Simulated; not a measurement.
# TeP: what a guessed cell relaxes into, part 2 of 2

Aim: relax a trial structure of TeP and see where it ends.

DFT PBE, scalar-relativistic, plane waves, PAW. Earlier steps stand in the parts before.

### 4 Relaxation on the finer mesh

The end of the coarse run is made exact in the group found at a tolerance of 0.06 Å and reduced to its primitive cell.

input.yaml

```yaml
crystal:
  lattice:
    - [3.1761979519, 0.0, 0.0]
    - [-1.588098976, 2.7506681138, 0.0]
    - [0.0, 0.0, 5.5262463857]
  atoms:
    - { symbol: Te, position: [0.0, 0.0, 0.5] }
    - { symbol: P, position: [0.0, 0.0, 0.0] }
basis:
  ecutwfc: 420
kpoints:
  mp_grid: { grid: [24, 24, 10] }
hamiltonian:
  xc: pbe
scf:
  occupations: { method: gaussian, width: 0.1 }
output:
  forces: true
  stress: true
  eigenvalues: true
relax:
  adjacent_minimum: "off"
  f_tol: 0.01
  max_steps: 80
  cell: { stress_tol: 0.05 }
```

Run with:

```bash
$ dft run input.yaml --threads 1 --pin off --max-ram 2560MiB --backend cpu --events-out ev --progress --plain --runs-dir out
```

Standard output (excerpt; [...] marks lines left out):

```text
Warning: RAYON_NUM_THREADS=1 ignored (pool sized by the plan → 1); use --threads N
[...]
Pseudopotentials: kind: paw
Pseudopotential: Te, paw, valence charge 16, recommended cutoff 420 eV (normal), Te.paw
Pseudopotential: P, paw, valence charge 5, recommended cutoff 420 eV (normal), P.paw
Functional definition: PBE
[...]
Crystal: 2 atoms, lattice volume = 48.281 Å³
Basis set: ecut = 420 eV, 931 PW (Γ), exchange–correlation on 48×48×80 points (8 copies of the dense FFT grid, shifted against one another)
Bands: 15, of which v1, the nominal top of the filled ones, is band 11 counted from 1 (10 counted from 0)
Symmetry: 24 space group operations
Space group: P6/mmm (ITA 191), of the structure as read, at distance tolerance 3.6e-5 Å
k-points: 366 of 5760
[...]
SCF iter   1: F=—  HF=-7734.238398 eV  |F-HF|=—  |Δ(HF+E_count)|=         —  Δρ=1.30e-3  dr2=5.66e-4  ethr=1.77e-3  ⟨swp⟩=5.7  Hψ=31966  notcnv=0
[...]
  atom   2  P      0.00000000     0.00000000     0.00000000
[...]
--- Stress (GPa, compression-positive) ---
       -0.002809       0.000000       0.000000
        0.000000      -0.002809      -0.000000
        0.000000      -0.000000       0.001801
  P = ⅓ Tr σ = -0.0013 GPa (-0.013 kbar)
--- Band table (eV; the first three rows and the last of 366) ---
  k-point 0: bands = ["-27.9654", "-27.9654", "-27.9569", "-27.9166", "-27.9166", "-4.8842", "-0.8599", "2.9653", "12.1894", "12.1894", "13.1666", "14.3943", "14.3943", "16.7554", "19.4778"]
[...]
--- Relaxed structure (4 steps of the walk, 4 accepted, 1 SCFs on fresh bases) ---
  F+E_penalty+E_count = -7734.23988070 eV   max|allowed force component| = 8.217e-33 eV/Å   (the final SCF, on the basis selected at the relaxed cell)
  cell:  # Å, volume = 47.8123 Å³
    - [3.150438264420082, 2.863338512234885e-11, 0.0]
    - [-1.5752191322348383, 2.7283595700280308, 0.0]
    - [0.0, 0.0, 5.562463497703634]
  atoms:
    - { symbol: Te, position: [2.243580499948236e-38, 4.487160999804292e-38, 0.5] }
    - { symbol: P, position: [-2.243580499948236e-38, -4.487160999804292e-38, 0.0] }
```

Wall time 55 s (1 thread of Arm Neoverse V2, shared host); peak memory 0.52 GiB.

Relaxation path:

```
step  energy from step 1 (eV/cell)  largest force component (eV/Å)  pressure (GPa)  volume (Å³)
   1                        0.0000                          0.0000           -0.55        48.28
   2                       -0.0017                          0.0000            0.60        47.39
   3                       -0.0025                          0.0000            0.03        47.79
   4                       -0.0025                          0.0000            0.00        47.81
   5                       -0.0025                          0.0000            0.00        47.81
```

Step 1 is the start. Step 5 repeats the geometry before it on a plane-wave basis chosen anew for that cell, so its energy need not be comparable with the rows above.

|  | before | after | change |
| --- | --- | --- | --- |
| a (Å) | 3.176 | 3.150 | -0.8 % |
| b (Å) | 3.176 | 3.150 | -0.8 % |
| c (Å) | 5.526 | 5.562 | +0.7 % |
| volume (Å³/atom) | 24.14 | 23.91 | -1.0 % |
| shortest distance (Å) | 2.763 | 2.781 | +0.7 % |
| space group (0.01 Å) | P6/mmm | P6/mmm | same |

Forces and stress were held to the start's 24 operations: a distortion of lower symmetry was not tested.

### 5 What came out

The summary covers parts 1 to 2. Changes of volume or cell count from the first structure of part 1.

```
                              quantity                                                                       value
symmetry at the end (tolerance 0.05 Å)                                                space group P6/mmm (No. 191)
                     conventional cell  a = 3.150 Å, b = 3.150 Å, c = 5.562 Å, α = 90.00°, β = 90.00°, γ = 120.00°
                                volume                                                               23.91 Å³/atom
     energy over the elements, black P                                                               +0.70 eV/atom
                       gap on the mesh                                                                none (metal)
```

What this shows: The space group P6/mmm (No. 191) is kept, and the volume per atom shrinks by 20.8 % from the first guess. With a positive formation energy it can't be a ground state. No finished test with a distortion of lower symmetry is shown, so the end may be a saddle point. Spin-orbit coupling is left out for Te.
